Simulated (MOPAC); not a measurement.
# One shape, several levels: SiSbH4SCl (SMILES Cl[SiH2][S][SbH2])

Wanted: a comparison of 3 runs (AM1, PM6, PM7) of SiSbH4SCl. 

Program for the calculation: MOPAC 23.2.5.

11 further runs of the same task are left out: 6 that didn't finish, 5 set aside as unsound or not needed.

## (1) The system as given

The species is SiSbH4SCl (8 atoms), meant as a singlet with charge 0. SMILES: `Cl[SiH2][S][SbH2]`. Geometry: a GFN2-xTB relaxation, a rough one for these elements and not checked as a minimum. This is one conformer, not always the lowest.

Bond lengths: Cl1–Si2 2.043 Å, Si2–S3 2.120 Å, S3–Sb4 2.450 Å, Si2–H5 1.452 Å, Si2–H6 1.451 Å, Sb4–H7 1.703 Å, Sb4–H8 1.703 Å. Angles: Cl1–Si2–S3 107.0°, Si2–S3–Sb4 99.8°, Cl1–Si2–H5 107.2°, Cl1–Si2–H6 106.8°, S3–Si2–H5 109.7°, S3–Si2–H6 110.1°, S3–Sb4–H7 87.6°, S3–Sb4–H8 91.1°, H5–Si2–H6 115.5°, H7–Sb4–H8 88.1°.

## (2) Energy and gradient at AM1 (run 1)

calc.mop

```
AM1 DISP GRADIENTS BONDS 1SCF AUX(PRECISION=6) THREADS=1
gradient of ClH4SSbSi

Cl -1.244820 1 0.642010 1 -1.502610 1
Si -0.636260 1 1.390490 1 0.298190 1
S 0.894860 1 0.112290 1 1.015710 1
Sb 1.056220 1 -1.445480 1 -0.868900 1
H -1.778670 1 1.338070 1 1.193320 1
H -0.102170 1 2.715240 1 0.042090 1
H 2.073620 1 -2.405430 1 0.102670 1
H -0.262800 1 -2.347180 1 -0.280470 1
```

Run with:

```bash
$ mopac calc.mop
```

calc.out:

```text
MOPAC v23.2.5
AM1 CALCULATION RESULTS
[...]
           Empirical Formula: H4 Cl Si S Sb  =     8 atoms
      MOLECULAR POINT GROUP   :   C1
[...]
     SCF FIELD WAS ACHIEVED
[...]
                              SUM =        -13.83585 KCAL/MOL = FINAL HEAT OF FORMATION
          TOTAL ENERGY            =       -830.19976 EV
          ELECTRONIC ENERGY       =      -2141.33799 EV
          CORE-CORE REPULSION     =       1311.13823 EV
          COSMO AREA              =        153.95 SQUARE ANGSTROMS
          COSMO VOLUME            =        159.06 CUBIC ANGSTROMS
          GRADIENT NORM           =         55.58009          =       19.65053 PER ATOM
          IONIZATION POTENTIAL    =          9.401176 EV
          HOMO LUMO ENERGIES (EV) =         -9.401 -1.460
          NO. OF FILLED LEVELS    =         13
          MOLECULAR WEIGHT        =        221.3801         POINT GROUP:  C1
[...]
                             CARTESIAN COORDINATES
   1   Cl       -1.244820000     0.642010000    -1.502610000
   2   Si       -0.636260000     1.390490000     0.298190000
   3    S        0.894860000     0.112290000     1.015710000
   4   Sb        1.056220000    -1.445480000    -0.868900000
   5    H       -1.778670000     1.338070000     1.193320000
   6    H       -0.102170000     2.715240000     0.042090000
   7    H        2.073620000    -2.405430000     0.102670000
   8    H       -0.262800000    -2.347180000    -0.280470000
           Empirical Formula: H4 Cl Si S Sb  =     8 atoms
      MOLECULAR POINT GROUP   :   C1
[...]
              NET ATOMIC CHARGES AND DIPOLE CONTRIBUTIONS
  ATOM NO.   TYPE          CHARGE      No. of ELECS.   s-Pop       p-Pop
    1         Cl          -0.329399        7.3294     1.97837     5.35103
    2         Si           0.906698        3.0933     0.83760     2.25570
    3          S          -0.786442        6.7864     1.96090     4.82554
    4         Sb           0.990340        4.0097     1.82308     2.18658
    5          H          -0.164044        1.1640     1.16404
    6          H          -0.166545        1.1665     1.16654
    7          H          -0.214811        1.2148     1.21481
    8          H          -0.235798        1.2358     1.23580
 DIPOLE           X         Y         Z       TOTAL
 POINT-CHG.     0.484    -0.346    -5.056     5.091
 HYBRID        -0.664    -1.152     2.387     2.732
 SUM           -0.180    -1.499    -2.669     3.067
[...]
 * JOB ENDED NORMALLY *
[...]
```

It took 0.04 s on 1 thread of Intel Xeon Platinum 8375C at 2.90GHz (Ice Lake), shared host.

## (3) Energy and forces at PM6 (run 2)

calc.mop

```
PM6 1SCF BONDS GRADIENTS DISP AUX(PRECISION=6) THREADS=1
ClH4SSbSi, PM6

Cl    -1.244820 1     0.642010 1    -1.502610 1
Si    -0.636260 1     1.390490 1     0.298190 1
S      0.894860 1     0.112290 1     1.015710 1
Sb     1.056220 1    -1.445480 1    -0.868900 1
H     -1.778670 1     1.338070 1     1.193320 1
H     -0.102170 1     2.715240 1     0.042090 1
H      2.073620 1    -2.405430 1     0.102670 1
H     -0.262800 1    -2.347180 1    -0.280470 1
```

Run with:

```bash
$ mopac calc.mop
```

calc.out:

```text
MOPAC v23.2.5
PM6 CALCULATION RESULTS
[...]
           Empirical Formula: H4 Cl Si S Sb  =     8 atoms
      MOLECULAR POINT GROUP   :   C1
[...]
     SCF FIELD WAS ACHIEVED
[...]
                              SUM =        -29.93164 KCAL/MOL = FINAL HEAT OF FORMATION
          TOTAL ENERGY            =       -683.49994 EV
          ELECTRONIC ENERGY       =      -1916.66771 EV
          CORE-CORE REPULSION     =       1233.16777 EV
          COSMO AREA              =        153.95 SQUARE ANGSTROMS
          COSMO VOLUME            =        159.06 CUBIC ANGSTROMS
          GRADIENT NORM           =         49.21669          =       17.40073 PER ATOM
          IONIZATION POTENTIAL    =          9.120080 EV
          HOMO LUMO ENERGIES (EV) =         -9.120 -0.754
          NO. OF FILLED LEVELS    =         13
          MOLECULAR WEIGHT        =        221.3801         POINT GROUP:  C1
[...]
                             CARTESIAN COORDINATES
   1   Cl       -1.244820000     0.642010000    -1.502610000
   2   Si       -0.636260000     1.390490000     0.298190000
   3    S        0.894860000     0.112290000     1.015710000
   4   Sb        1.056220000    -1.445480000    -0.868900000
   5    H       -1.778670000     1.338070000     1.193320000
   6    H       -0.102170000     2.715240000     0.042090000
   7    H        2.073620000    -2.405430000     0.102670000
   8    H       -0.262800000    -2.347180000    -0.280470000
           Empirical Formula: H4 Cl Si S Sb  =     8 atoms
      MOLECULAR POINT GROUP   :   C1
[...]
              NET ATOMIC CHARGES AND DIPOLE CONTRIBUTIONS
  ATOM NO.   TYPE          CHARGE      No. of ELECS.   s-Pop       p-Pop       d-Pop
    1         Cl          -0.229647        7.2296     1.99345     5.23350     0.00270
    2         Si           0.485963        3.5140     1.16685     1.60057     0.74662
    3          S          -0.776346        6.7763     1.91860     4.77235     0.08540
    4         Sb           0.776852        4.2231     1.56832     2.64701     0.00782
    5          H           0.003062        0.9969     0.99694
    6          H           0.005256        0.9947     0.99474
    7          H          -0.134215        1.1342     1.13421
    8          H          -0.130925        1.1309     1.13092
 DIPOLE           X         Y         Z       TOTAL
 POINT-CHG.    -0.708    -0.160    -4.547     4.605
 HYBRID         0.378    -1.290     3.673     3.911
 SUM           -0.330    -1.450    -0.874     1.725
[...]
 * JOB ENDED NORMALLY *
[...]
```

It took 0.04 s on 1 thread of Intel Xeon Platinum 8375C at 2.90GHz (Ice Lake), shared host.

## (4) Energy and forces at PM7 (run 3)

job.mop

```
PM7 1SCF DISP GRADIENTS BONDS AUX(PRECISION=9) THREADS=1
ClH4SSbSi, PM7

Cl -1.244820 1 0.642010 1 -1.502610 1
Si -0.636260 1 1.390490 1 0.298190 1
S 0.894860 1 0.112290 1 1.015710 1
Sb 1.056220 1 -1.445480 1 -0.868900 1
H -1.778670 1 1.338070 1 1.193320 1
H -0.102170 1 2.715240 1 0.042090 1
H 2.073620 1 -2.405430 1 0.102670 1
H -0.262800 1 -2.347180 1 -0.280470 1
```

Run with:

```bash
$ mopac job.mop
```

job.out:

```text
MOPAC v23.2.5
PM7 CALCULATION RESULTS
[...]
           Empirical Formula: H4 Cl Si S Sb  =     8 atoms
      MOLECULAR POINT GROUP   :   C1
[...]
     SCF FIELD WAS ACHIEVED
[...]
                              SUM =        -44.39961 KCAL/MOL = FINAL HEAT OF FORMATION
          TOTAL ENERGY            =       -723.82001 EV
          ELECTRONIC ENERGY       =      -2009.41934 EV
          CORE-CORE REPULSION     =       1285.59933 EV
          COSMO AREA              =        153.95 SQUARE ANGSTROMS
          COSMO VOLUME            =        159.06 CUBIC ANGSTROMS
          GRADIENT NORM           =         91.46203          =       32.33671 PER ATOM
          IONIZATION POTENTIAL    =          9.552509 EV
          HOMO LUMO ENERGIES (EV) =         -9.553 -1.474
          NO. OF FILLED LEVELS    =         13
          MOLECULAR WEIGHT        =        221.3801         POINT GROUP:  C1
[...]
                             CARTESIAN COORDINATES
   1   Cl       -1.244820000     0.642010000    -1.502610000
   2   Si       -0.636260000     1.390490000     0.298190000
   3    S        0.894860000     0.112290000     1.015710000
   4   Sb        1.056220000    -1.445480000    -0.868900000
   5    H       -1.778670000     1.338070000     1.193320000
   6    H       -0.102170000     2.715240000     0.042090000
   7    H        2.073620000    -2.405430000     0.102670000
   8    H       -0.262800000    -2.347180000    -0.280470000
           Empirical Formula: H4 Cl Si S Sb  =     8 atoms
      MOLECULAR POINT GROUP   :   C1
[...]
              NET ATOMIC CHARGES AND DIPOLE CONTRIBUTIONS
  ATOM NO.   TYPE          CHARGE      No. of ELECS.   s-Pop       p-Pop       d-Pop
    1         Cl          -0.193738        7.1937     1.97791     5.21240     0.00343
    2         Si           0.201614        3.7984     0.90480     2.72552     0.16806
    3          S          -0.383848        6.3838     1.86768     4.44876     0.06741
    4         Sb           0.244675        4.7553     1.92582     2.63465     0.19485
    5          H           0.082660        0.9173     0.91734
    6          H           0.082104        0.9179     0.91790
    7          H          -0.015444        1.0154     1.01544
    8          H          -0.018024        1.0180     1.01802
 DIPOLE           X         Y         Z       TOTAL
 POINT-CHG.    -0.744     0.827    -0.700     1.314
 HYBRID         0.429    -0.495    -0.098     0.662
 SUM           -0.315     0.332    -0.798     0.920
[...]
 * JOB ENDED NORMALLY *
[...]
```

Run time: 0.04 s. Hardware: 1 thread of Intel Xeon Platinum 8375C at 2.90GHz (Ice Lake), shared host.

## (5) The series

```csv
run,level,heat of formation (kcal/mol),dipole moment (D),HOMO energy (eV),LUMO energy (eV),wall time
1,AM1,-13.84,3.07,-9.40,-1.46,0.04 s
2,PM6,-29.93,1.72,-9.12,-0.75,0.04 s
3,PM7,-44.40,0.92,-9.55,-1.47,0.04 s
```

## (6) Results

| quantity | value |
| --- | --- |
| run 3: total energy | -26.59989 Eh |
| run 3: dipole moment | 0.92 D |
| run 3: HOMO energy | -9.55 eV |
| run 3: LUMO energy | -1.47 eV |
| run 3: HOMO–LUMO gap | 8.08 eV |
| run 3: dispersion energy | -0.87 kJ/mol |
| run 3: heat of formation at this unrelaxed shape | -44.4 kcal/mol |
| run 3: largest force on an atom | 2.638 eV/Å |

What this shows: The dipole moment (its size) runs from 0.92 D (PM7) to 3.07 D (AM1). The HOMO–LUMO gap runs from 7.94 eV (AM1) to 8.37 eV (PM6). Force-field and semi-empirical energies have zeros of their own, so their totals don't compare. All runs together took 0.12 s, the longest 0.04 s.
